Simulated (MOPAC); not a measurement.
# C2HF2Si (SMILES [C]#C[SiH](F)F): PM6-D3, part 2 of 2

MOPAC 23.2.5.

**3. The singlet cation: the energy at PM6-D3**

The input, input.mop:

```
DISP CHARGE=1 1SCF PM6-D3 THREADS=1 AUX(PRECISION=6)
energy of C2HF2Si

C      0.871494 +1    -2.080050 +1     1.022798 +1
C      0.451365 +1    -1.066819 +1     0.533541 +1
Si    -0.169937 +1     0.438404 +1    -0.196731 +1
F     -1.465553 +1     0.148840 +1    -1.032239 +1
F      0.889915 +1     1.049386 +1    -1.178692 +1
H     -0.510019 +1     1.477898 +1     0.727544 +1
```

The run is started by

```console
$ mopac input.mop
```

input.out:

```text
MOPAC v23.2.5
PM6-D3 CALCULATION RESULTS

 *  PM6-D3     - CORRECT DISPERSION USING D3 METHOD
 *
 *
 *
 *                 CHARGE ON SYSTEM = +1
 *
 *
 *
 *  1SCF       - DO 1 SCF AND THEN STOP
 *  THREADS=1  - MULTI-THREADING NOT USED
 *  AUX        - OUTPUT AUXILIARY INFORMATION
 *  DISP       - PRINT DISPERSION AND HYDROGEN BOND ENERGIES
DISP CHARGE=1 1SCF PM6-D3 THREADS=1 AUX(PRECISION=6)
 energy of C2HF2Si

   ATOM   CHEMICAL          X               Y               Z
  NUMBER   SYMBOL      (ANGSTROMS)     (ANGSTROMS)     (ANGSTROMS)

     1       C          0.87149400  *  -2.08005000  *   1.02279800  *
     2       C          0.45136500  *  -1.06681900  *   0.53354100  *
     3      Si         -0.16993700  *   0.43840400  *  -0.19673100  *
     4       F         -1.46555300  *   0.14884000  *  -1.03223900  *
     5       F          0.88991500  *   1.04938600  *  -1.17869200  *
     6       H         -0.51001900  *   1.47789800  *   0.72754400  *

          CARTESIAN COORDINATES

    NO.       ATOM           X           Y           Z

     1         C          0.8715     -2.0800      1.0228
     2         C          0.4514     -1.0668      0.5335
     3        Si         -0.1699      0.4384     -0.1967
     4         F         -1.4656      0.1488     -1.0322
     5         F          0.8899      1.0494     -1.1787
     6         H         -0.5100      1.4779      0.7275

           Empirical Formula: C2 H Si F2  =     6 atoms

      MOLECULAR POINT GROUP   :   Cs

      RHF CALCULATION, NO. OF DOUBLY OCCUPIED LEVELS = 13

 -------------------------------------------------------------------------------
 DISP CHARGE=1 1SCF PM6-D3 THREADS=1 AUX(PRECISION=6)
 energy of C2HF2Si

     1SCF WAS SPECIFIED, SO BFGS WAS NOT USED
     SCF FIELD WAS ACHIEVED

                              PM6-D3 CALCULATION

          FINAL HEAT OF FORMATION =        193.64777 KCAL/MOL =     810.22226 KJ/MOL

          TOTAL ENERGY            =     -29099.88268 KCAL/MOL = ELECTRONIC ENERGY + CORE-CORE REPULSION
          ENERGY OF ATOMS         =      29282.57016 KCAL/MOL
                              SUM =        182.68748 KCAL/MOL
          DISPERSION ENERGY       =         -1.02402 KCAL/MOL
          H-BOND ENERGY           =         -0.01569 KCAL/MOL
                              SUM =        181.64777 KCAL/MOL = FINAL HEAT OF FORMATION

     *    WARNING - An energy term is incorrect or missing!

     *    FINAL HEAT OF FORMATION     =    193.64777 KCAL/MOL
     *    SUM OF CONTRIBUTIONS TO HoF =    181.64777 KCAL/MOL
     *                     DIFFERENCE =     12.00000 KCAL/MOL

          TOTAL ENERGY            =      -1261.89035 EV
          ELECTRONIC ENERGY       =      -2775.76527 EV
          CORE-CORE REPULSION     =       1513.87492 EV
          COSMO AREA              =        115.79 SQUARE ANGSTROMS
          COSMO VOLUME            =        102.37 CUBIC ANGSTROMS

          IONIZATION POTENTIAL    =         17.111155 EV
          HOMO LUMO ENERGIES (EV) =        -17.111-10.540
          NO. OF FILLED LEVELS    =         13
          MOLECULAR WEIGHT        =         91.1122         POINT GROUP:  Cs

          MOLECULAR DIMENSIONS (Angstroms)

            Atom       Atom       Distance
            H     6    C     1     3.82815
            F     4    F     5     2.52600
            F     4    C     1     1.90018

          SCF CALCULATIONS        =          1

          WALL-CLOCK TIME         =      0.016 SECONDS
          COMPUTATION TIME        =      0.017 SECONDS

   ATOM   CHEMICAL          X               Y               Z
  NUMBER   SYMBOL      (ANGSTROMS)     (ANGSTROMS)     (ANGSTROMS)

     1       C          0.87149400  *  -2.08005000  *   1.02279800  *
     2       C          0.45136500  *  -1.06681900  *   0.53354100  *
     3      Si         -0.16993700  *   0.43840400  *  -0.19673100  *
     4       F         -1.46555300  *   0.14884000  *  -1.03223900  *
     5       F          0.88991500  *   1.04938600  *  -1.17869200  *
     6       H         -0.51001900  *   1.47789800  *   0.72754400  *

                             CARTESIAN COORDINATES

   1    C        0.871494000    -2.080050000     1.022798000
   2    C        0.451365000    -1.066819000     0.533541000
   3   Si       -0.169937000     0.438404000    -0.196731000
   4    F       -1.465553000     0.148840000    -1.032239000
   5    F        0.889915000     1.049386000    -1.178692000
   6    H       -0.510019000     1.477898000     0.727544000

           Empirical Formula: C2 H Si F2  =     6 atoms

      MOLECULAR POINT GROUP   :   Cs

                  EIGENVALUES
 -45.59366 -45.35012 -34.69483 -24.49312 -21.10936 -20.70784 -20.27375 -20.20543
 -20.05428 -19.72963 -18.90998 -18.78060 -17.11115 -10.54045  -6.34225  -6.19886
  -4.19148  -4.01638  -3.71784  -3.43060  -3.18817  -2.88353  -1.86981  -1.21080
  -0.19383   0.29128

              NET ATOMIC CHARGES AND DIPOLE CONTRIBUTIONS

  ATOM NO.   TYPE          CHARGE      No. of ELECS.   s-Pop       p-Pop       d-Pop
    1          C           0.535664        3.4643     1.22059     2.24375
    2          C          -0.132862        4.1329     1.30220     2.83066
    3         Si           1.019036        2.9810     0.97208     0.89882     1.11007
    4          F          -0.250039        7.2500     1.92913     5.32091
    5          F          -0.250144        7.2501     1.92915     5.32100
    6          H           0.078345        0.9217     0.92165
 DIPOLE           X         Y         Z       TOTAL
 POINT-CHG.     1.639    -3.344     5.739     6.842
 HYBRID         0.931    -2.397     0.228     2.581
 SUM            2.570    -5.740     5.967     8.670

          ATOMIC ORBITAL ELECTRON POPULATIONS

     Atom    s        px        py        pz      x^2-y^2     xz        z^2       yz        xy
    1  C   1.22059   0.89223   0.53397   0.81755
    2  C   1.30220   0.97730   0.85842   0.99495
    3 Si   0.97208   0.21854   0.36467   0.31561   0.22762   0.27618   0.13306   0.27093   0.20227
    4  F   1.92913   1.67447   1.84356   1.80288
    5  F   1.92915   1.74681   1.79655   1.77763
    6  H   0.92165

 *                    *
 * JOB ENDED NORMALLY *
 *                    *

 TOTAL JOB TIME:             0.02 SECONDS

 == MOPAC DONE ==
```

It took 0.06 s on 1 thread of AMD EPYC 7B13 (Zen 3), shared host.

**4. What came out**

This closing draws on all 2 parts.

Level: PM6-D3.

| quantity | value |
| --- | --- |
| run 2, PM6-D3: heat of formation | -68.6 kcal/mol |
| run 2, PM6-D3: lowest harmonic wavenumber | 133 cm⁻¹ |
| run 2, PM6-D3: highest harmonic wavenumber | 2322 cm⁻¹ |
| run 2, PM6-D3: zero-point energy | 56.8 kJ/mol |
| singlet cation: total energy | -46.37362 Eh |
| singlet cation: HOMO energy | -17.11 eV |
| singlet cation: LUMO energy | -10.54 eV |
| singlet cation: HOMO–LUMO gap | 6.57 eV |
| singlet cation: dispersion energy | -4.28 kJ/mol |
| singlet cation: heat of formation | 193.6 kcal/mol |
| vertical ionisation energy (to the singlet cation) | 11.372 eV |

The vertical ionisation energy comes to 11.37 eV (1097 kJ/mol). Only the singlet of the ionised species was computed; a triplet could lie lower. All 12 modes (run 2, PM6-D3) are real, so the shape is a minimum at this level.
